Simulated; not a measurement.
# LiBi2: from a guess to a relaxed structure, part 3 of 3

Where does this trial cell of LiBi2 go when cell and atoms are let free?

DFT PBE, scalar-relativistic, plane waves, PAW.

### Step 5. Changing settings: ecutwfc 40.4 Ry, pseudopotentials.kind paw, pseudopotentials.source jth, chi_scale 0.1

File input.yaml:

```yaml
crystal:
  lattice:
    - [3.4344538399, 0.0, 0.0]
    - [-1.7172269199, 2.9743242735, 0.0]
    - [0.0, 0.0, 16.1110696473]
  atoms:
    - { symbol: Li, position: [0.0, 0.0, 0.0] }
    - { symbol: Li, position: [0.3333333333, 0.6666666667, 0.5] }
    - { symbol: Bi, position: [0.3333333333, 0.6666666667, 0.146011575] }
    - { symbol: Bi, position: [0.6666666667, 0.3333333333, 0.3534742197] }
    - { symbol: Bi, position: [0.6666666667, 0.3333333333, 0.6465257803] }
    - { symbol: Bi, position: [0.3333333333, 0.6666666667, 0.853988425] }
basis:
  ecutwfc: "40.4 Ry"
kpoints:
  mp_grid: { grid: [12, 12, 4] }
hamiltonian:
  xc: pbe
  pseudopotentials: { kind: paw, source: jth }
scf:
  occupations: { method: gaussian, width: 0.1 }
  initial_density: { chi_scale: 0.1 }
output:
  forces: true
  eigenvalues: true
  stress: true
```

Launch:

```sh
$ dft run input.yaml --threads 1 --pin off --max-ram 2560MiB --backend cpu --events-out ev --progress --plain --runs-dir out
```

Output, cut to the lines that bear on the results:

```text
Warning: basis.ecutwfc = 549.6700021689576 eV is below the records' recommended 1800 eV, and the density's cutoff is lower with it unless basis.ecutrho_ratio is high enough to keep the records' density cutoff: compare with a run at a higher cutoff
Warning: <dir> the checks of this Li dataset prove no rule for summing its radial tables, as where they were carried onto another mesh than they were made on, and Gregory's rule is taken, under which a leading mesh point left out moves its sums only by what lay on the interval it spanned. [...]
Warning: <dir> the checks of this Bi dataset prove no rule for summing its radial tables, as where they were carried onto another mesh than they were made on, and Gregory's rule is taken, under which a leading mesh point left out moves its sums only by what lay on the interval it spanned. [...]
Warning: RAYON_NUM_THREADS=1 ignored (pool sized by the plan → 1); use --threads N
[...]
SCF converged after 9 iterations
Free energy (F): -49736.634720 eV
[...]
E sigma→0 (E₀):  -49736.629393 eV
Entropy (-TS):   -0.010654 eV (-1.776 meV/atom)
Fermi energy:    8.810626 eV
[...]
--- Forces (eV/Å), atoms counted from 1 ---
  atom   1  Li     0.00000000     0.00000000    -0.00000000
  atom   2  Li     0.00000000     0.00000000    -0.00000000
  atom   3  Bi     0.00000000     0.00000000     0.00062088
  atom   4  Bi     0.00000000     0.00000000     0.00095716
  atom   5  Bi     0.00000000     0.00000000    -0.00095716
  atom   6  Bi     0.00000000     0.00000000    -0.00062088
[...]
--- Stress (GPa, compression-positive) ---
        0.011166       0.000000      -0.000000
        0.000000       0.011166      -0.000000
       -0.000000      -0.000000       0.033569
  P = ⅓ Tr σ = 0.0186 GPa (0.186 kbar)
--- Band table (eV; the first three rows and the last of 57) ---
[...]
```

Wall time 88 s (1 thread of Intel Xeon at 2.50GHz (Skylake/Cascade Lake), shared host); peak memory 0.64 GiB.

| run | ending | energy change | pressure (GPa) | gap (eV) | force (eV/Å) | cycles | time |
| --- | --- | --- | --- | --- | --- | --- | --- |
| step 4 | converged | - | 0.0 | 0.00 | 0.00 | - | 8.8 min |
| variant | converged | not comparable | 0.0 | 0.00 | 0.00 | 9 | 88 s |

A change of potentials puts the total energy on another scale; pressure, gap, moments and forces, where computed, barely move. The cutoff is under what these potentials recommend, as the log warns, so basis error is mixed in.

### Step 6. Outcome

The summary covers parts 1 to 3. Changes of volume or cell count from the first structure of part 1.

```
                              quantity                                                                        value
symmetry at the end (tolerance 0.05 Å)                                                  space group P-6m2 (No. 187)
                     conventional cell  a = 3.434 Å, b = 3.434 Å, c = 16.111 Å, α = 90.00°, β = 90.00°, γ = 120.00°
                                volume                                                                27.43 Å³/atom
              energy over the elements                                                                -0.10 eV/atom
                       gap on the mesh                                                                 none (metal)
```

In words: The space group P-6m2 (No. 187) is kept, and the volume per atom shrinks by 9.8 % from the first guess. It lies below the elements, which doesn't yet make it stable: competing phases were not computed in this session. No finished test with a distortion of lower symmetry is shown, so the end may be a saddle point. The runs treat Bi without spin-orbit coupling.
